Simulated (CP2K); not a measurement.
# LiBr (SMILES [Li][Br]) at HF/aug-cc-pVTZ

What is the energy change on altering one bond length of LiBr at HF/aug-cc-pVTZ? 

The results are computed with CP2K 2026.2.

### 1 Starting point

LiBr has 2 atoms, charge 0, and is taken as a singlet. SMILES: `[Li][Br]`. The coordinates come from a PBE0-D4/def2-TZVP relaxation.

Bond lengths: Li1–Br2 2.172 Å.

### 2 The energy at HF/aug-cc-pVTZ

Contents of molecule.inp:

```
&GLOBAL
    PROJECT molecule
    RUN_TYPE ENERGY
    PRINT_LEVEL MEDIUM
&END GLOBAL

&FORCE_EVAL
    METHOD QS
    &DFT
        BASIS_SET_FILE_NAME ./aug_cc_pvtz.basis
        POTENTIAL_FILE_NAME POTENTIAL
        &QS
            METHOD GAPW
            EPS_DEFAULT 1.0E-10
        &END QS
        &MGRID
            CUTOFF 280
            REL_CUTOFF 50
            NGRIDS 4
        &END MGRID
        &POISSON
            PERIODIC NONE
            POISSON_SOLVER MULTIPOLE
        &END POISSON
        &SCF
            SCF_GUESS ATOMIC
            EPS_SCF 1.0E-06
            MAX_SCF 30
            &OT
                MINIMIZER DIIS
                PRECONDITIONER FULL_ALL
            &END OT
            &OUTER_SCF
                EPS_SCF 1.0E-06
                MAX_SCF 5
            &END OUTER_SCF
        &END SCF
        &XC
            &XC_FUNCTIONAL NONE
            &END XC_FUNCTIONAL
            &HF
                FRACTION 1
                &SCREENING
                    EPS_SCHWARZ 1.0E-10
                &END SCREENING
                &MEMORY
                    MAX_MEMORY 1050
                &END MEMORY
            &END HF
        &END XC
        &PRINT
            &MOMENTS
                PERIODIC F
                REFERENCE COM
                MAX_MOMENT 1
            &END MOMENTS
            &MO_CUBES
                NLUMO 1
                NHOMO -1
                WRITE_CUBE F
            &END MO_CUBES
            &LOWDIN ON
            &END LOWDIN
            &HIRSHFELD OFF
            &END HIRSHFELD
            &MO_MOLDEN ON
                NDIGITS 8
                NLUMO 1
            &END MO_MOLDEN
        &END PRINT
    &END DFT
    &SUBSYS
        &CELL
            ABC 12.8 11.6 12
            PERIODIC NONE
        &END CELL
        &COORD
            UNIT bohr
            Li    -1.7202177     0.5247769    -0.8996986
            Br     1.7757756    -0.6385385     0.9072575
        &END COORD
        &TOPOLOGY
            &CENTER_COORDINATES
            &END CENTER_COORDINATES
        &END TOPOLOGY
        &KIND Li
            BASIS_SET aug-cc-pVTZ
            POTENTIAL ALL
            LEBEDEV_GRID 194
            RADIAL_GRID 100
        &END KIND
        &KIND Br
            BASIS_SET aug-cc-pVTZ
            POTENTIAL ALL
            LEBEDEV_GRID 194
            RADIAL_GRID 100
        &END KIND
    &END SUBSYS
&END FORCE_EVAL
```

On the command line:

```bash
$ OMP_NUM_THREADS=1 cp2k.psmp -i molecule.inp > molecule.out 2>&1
```

The program printed:

```text
CP2K| version string:                                       CP2K version 2026.2
[...]
 GLOBAL| Method name                                                        CP2K
[...]
 GLOBAL| Run type                                                         ENERGY
[...]
 DFT| Spin restricted Kohn-Sham (RKS) calculation                            RKS
 DFT| Multiplicity                                                             1
[...]
 DFT| Charge                                                                   0
[...]
 QS| Method:                                                                GAPW
[...]
 QS| Density cutoff [a.u.]:                                                140.0
[...]
 QS| Relative density cutoff [a.u.]:                                        25.0
[...]
                             - Atoms:                                          2
[...]
                             - Spherical basis functions:                    105
[...]
 Number of electrons:                                                         38
[...]
     1 OT DIIS     0.15E+00  148.0     0.70999264     -2475.1992454420 -2.48E+03
[...]
     7 OT DIIS     0.15E+00    0.8     0.00000084     -2579.9999888595 -2.01E-08
  *** SCF run converged in     7 steps ***
[...]
  Overlap energy of the core charge distribution:               0.00000000375022
  Self energy of the core charge distribution:               -697.47937266091378
  Core Hamiltonian energy:                                  -2075.52341359038428
  Hartree energy:                                              67.75979449135747
  Exchange-correlation energy:                                  0.00000000000000
  Hartree-Fock Exchange energy:                               -91.55874663789002
[...]
                     Mulliken Population Analysis
 #  Atom  Element  Kind  Atomic population                           Net charge
       1     Li       1          2.607348                              0.392652
       2     Br       2         35.392652                             -0.392652
 # Total charge                             38.000000                 -0.000000
[...]
  Dipole moment [Debye]
    X= -0.6370766E+01 Y=  0.2126907E+01 Z= -0.3299033E+01  Total=      7.4829151
[...]
 HOMO - LUMO gap [eV] :    9.277184
 ENERGY| Total FORCE_EVAL ( QS ) energy [hartree]          -2579.999988859467976
[...]
```

Wall time 3 min (1 thread of Arm Neoverse V1, shared host); peak memory 0.96 GiB.

### 3 The distorted shape, same level

Contents of gas.inp:

```
&FORCE_EVAL
 METHOD QUICKSTEP
 &DFT
  BASIS_SET_FILE_NAME ./aug_cc_pvtz.basis
  POTENTIAL_FILE_NAME POTENTIAL
  # Quickstep
  &QS
   METHOD GAPW
   EPS_DEFAULT 1.0E-10
  &END QS
  &MGRID
   CUTOFF 280
   REL_CUTOFF 50
   NGRIDS 4
  &END MGRID
  # isolated system
  &POISSON
   PERIODIC NONE
   POISSON_SOLVER MULTIPOLE
  &END POISSON
  &SCF
   SCF_GUESS ATOMIC
   EPS_SCF 1.0E-07
   MAX_SCF 150
   ADDED_MOS 10
   &DIAGONALIZATION
    ALGORITHM STANDARD
   &END DIAGONALIZATION
   &MIXING
    METHOD DIRECT_P_MIXING
    ALPHA 0.4
   &END MIXING
  &END SCF
  &XC
   &XC_FUNCTIONAL NONE
   &END XC_FUNCTIONAL
   # exact exchange
   &HF
    FRACTION 1
    &SCREENING
     EPS_SCHWARZ 1.0E-10
    &END SCREENING
    &MEMORY
     MAX_MEMORY 1050
    &END MEMORY
   &END HF
  &END XC
  # extra output
  &PRINT
   &MOMENTS
    PERIODIC F
    REFERENCE COM
    MAX_MOMENT 1
   &END MOMENTS
   &MO ON
    ENERGIES T
    OCCUPATION_NUMBERS T
    NDIGITS 6
    &EACH
     QS_SCF 0
    &END EACH
    ADD_LAST NUMERIC
   &END MO
   &LOWDIN ON
   &END LOWDIN
   &HIRSHFELD OFF
   &END HIRSHFELD
  &END PRINT
 &END DFT
 # structure
 &SUBSYS
  &CELL
   ABC 13.8 11.9 12.4
   PERIODIC NONE
  &END CELL
  &COORD
   Li     5.512490     6.411703     5.482845
   Br     8.287510     5.488297     6.917155
  &END COORD
  &KIND Li
   BASIS_SET aug-cc-pVTZ
   POTENTIAL ALL
   LEBEDEV_GRID 194
   RADIAL_GRID 100
  &END KIND
  &KIND Br
   BASIS_SET aug-cc-pVTZ
   POTENTIAL ALL
   LEBEDEV_GRID 194
   RADIAL_GRID 100
  &END KIND
 &END SUBSYS
&END FORCE_EVAL

&GLOBAL
 PROJECT_NAME gas
 RUN_TYPE ENERGY
 PRINT_LEVEL MEDIUM
&END GLOBAL
```

On the command line:

```bash
$ OMP_NUM_THREADS=1 cp2k.psmp -i gas.inp > gas.out 2>&1
```

The program printed:

```text
CP2K| version string:                                       CP2K version 2026.2
[...]
 GLOBAL| Method name                                                        CP2K
[...]
 GLOBAL| Run type                                                         ENERGY
[...]
 DFT| Spin restricted Kohn-Sham (RKS) calculation                            RKS
 DFT| Multiplicity                                                             1
[...]
 DFT| Charge                                                                   0
[...]
 QS| Method:                                                                GAPW
[...]
 QS| Density cutoff [a.u.]:                                                140.0
[...]
 QS| Relative density cutoff [a.u.]:                                        25.0
[...]
                             - Atoms:                                          2
[...]
                             - Spherical basis functions:                    105
[...]
 Number of electrons:                                                         38
[...]
     1 P_Mix/Diag. 0.40E+00  144.2     0.69727600     -2579.6677629566 -2.58E+03
[...]
    17 DIIS/Diag.  0.31E-07    0.9     0.00000002     -2579.9480816586  2.73E-12
  *** SCF run converged in    17 steps ***
[...]
  Overlap energy of the core charge distribution:               0.00000000000000
  Self energy of the core charge distribution:               -697.47937266091378
  Core Hamiltonian energy:                                  -2075.65781029803566
  Hartree energy:                                              67.91296541827465
  Exchange-correlation energy:                                  0.00000000000000
  Hartree-Fock Exchange energy:                               -91.49672918200504
[...]
                     Mulliken Population Analysis
 #  Atom  Element  Kind  Atomic population                           Net charge
       1     Li       1          2.208570                              0.791430
       2     Br       2         35.791430                             -0.791430
 # Total charge                             38.000000                  0.000000
[...]
  Dipole moment [Debye]
    X= -0.1087036E+02 Y=  0.3632815E+01 Z= -0.5634605E+01  Total=     12.7714843
 ENERGY| Total FORCE_EVAL ( QS ) energy [hartree]          -2579.948081658552383
[...]
```

Run time: 2.7 min. Hardware: 1 thread of Arm Neoverse V1, shared host; peak memory 1 GiB.

### 4 Results

Level: HF/aug-cc-pVTZ.

| quantity | value |
| --- | --- |
| first shape: total energy | -2579.99999 Eh |
| first shape: dipole moment | 7.48 D |
| first shape: HOMO energy | -9.61 eV |
| first shape: LUMO energy | -0.33 eV |
| first shape: HOMO–LUMO gap | 9.28 eV |
| distorted shape: total energy | -2579.94808 Eh |
| distorted shape: dipole moment | 12.77 D |
| distorted shape: HOMO energy | -8.33 eV |
| distorted shape: LUMO energy | -1.16 eV |
| distorted shape: HOMO–LUMO gap | 7.17 eV |
| energy change with the Li1–Br2 bond stretched from 2.172 to 3.257 Å | 1.412 eV |

What this shows: With the Li1–Br2 bond stretched from 2.172 to 3.257 Å the energy rises by 1.41 eV (136 kJ/mol). The first shape isn't relaxed at this level, so the change isn't measured from a minimum.
